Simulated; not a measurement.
# Cs3ZnH5: the cell at several levels of theory

How does the equilibrium cell of Cs3ZnH5, database structure depend on the functional? It is relaxed with PBE and r2SCAN.

The runs shown are made with an electronic-structure code. PAW datasets, plane waves, zero pressure. The values are computed, spin-unpolarised, and not measurements.

## Step 1: The system as given

The symmetry is I4/mcm (No. 140, tetragonal); a = 8.248 Å, c = 12.213 Å in the conventional setting, 23.08 Å³ an atom. Cs has 8 H at 3.03–3.23 Å; Cs has 10 H at 3.05–3.46 Å; Zn has 4 H at 1.66 Å; H has 1 Zn at 1.66 Å; H has 6 Cs at 3.03–3.05 Å.

As a file:

Space group I4/mcm (No. 140). a = 8.248 Å, b = 8.248 Å, c = 12.213 Å, α = 90.00°, β = 90.00°, γ = 90.00°
| atom | site | symmetry | x | y | z |
| --- | --- | --- | --- | --- | --- |
| Cs | 8h | m.2m | 0.6789 | 0.1789 | 0.0000 |
| Cs | 4a | 422 | 0.0000 | 0.0000 | 0.2500 |
| Zn | 4b | -42m | 0.5000 | 0.0000 | 0.2500 |
| H | 16l | ..m | 0.6148 | 0.1148 | 0.3299 |
| H | 4c | 4/m.. | 0.5000 | 0.5000 | 0.0000 |

## Step 2: Relaxation with PBE

The input, input.yaml:

```yaml
crystal:
  lattice:
    - [-4.12378587, 4.12378587, 6.1064227]
    - [4.12378587, -4.12378587, 6.1064227]
    - [4.12378587, 4.12378587, -6.1064227]
  atoms:
    - { symbol: Cs, position: [0.17888963, 0.67888962, 0.85777925] }
    - { symbol: Cs, position: [0.82111038, 0.32111037, 0.14222075] }
    - { symbol: Cs, position: [0.67888962, 0.82111038, 0.5] }
    - { symbol: Cs, position: [0.32111037, 0.17888963, 0.5] }
    - { symbol: Cs, position: [0.25, 0.25, 0.0] }
    - { symbol: Cs, position: [0.75, 0.75, 0.0] }
    - { symbol: Zn, position: [0.25, 0.75, 0.5] }
    - { symbol: Zn, position: [0.75, 0.25, 0.5] }
    - { symbol: H, position: [0.44476002, 0.94476002, 0.72963353] }
    - { symbol: H, position: [0.21512649, 0.71512649, 0.27036647] }
    - { symbol: H, position: [0.94476002, 0.21512649, 0.5] }
    - { symbol: H, position: [0.71512649, 0.44476002, 0.5] }
    - { symbol: H, position: [0.55523998, 0.05523998, 0.27036647] }
    - { symbol: H, position: [0.78487351, 0.28487351, 0.72963353] }
    - { symbol: H, position: [0.05523998, 0.78487351, 0.5] }
    - { symbol: H, position: [0.28487351, 0.55523998, 0.5] }
    - { symbol: H, position: [0.5, 0.5, 0.0] }
    - { symbol: H, position: [0.0, 0.0, 0.0] }
kpoints:
  mp_grid: { grid: [4, 4, 4] }
hamiltonian:
  xc: pbe
scf:
  occupations: { method: fermi_dirac, width: 0.02 }
relax:
  f_tol: 0.005
  cell: {}
```

After this run come: Relaxation with r2SCAN.

**Question.** What will these runs give? Wanted: for each run, a; c; volume; space group; SCF geometries.

The runs gave:

```
 level  a (Å)   c (Å)  volume (Å³/atom)  space group  SCF geometries
   PBE  8.359  12.326            23.922       I4/mcm               4
r2SCAN  8.244  12.221            23.072       I4/mcm               5
```

In words: From the start to the first minimum the volume moved by +3.7 %. r2SCAN gives the smallest cell and PBE the largest; they differ by 3.7 % in volume, a mean of 1.2 % in length.

Wall times with 18 atoms in the input: PBE relaxation, 7.2 s; r2SCAN relaxation, 9.9 s. They ran on one NVIDIA H100 GPU, with 4 threads of AMD EPYC 7R13 (Zen 3). Each time covers all that its run computed. The hosts were shared, so the times are rough. The program was a development build.
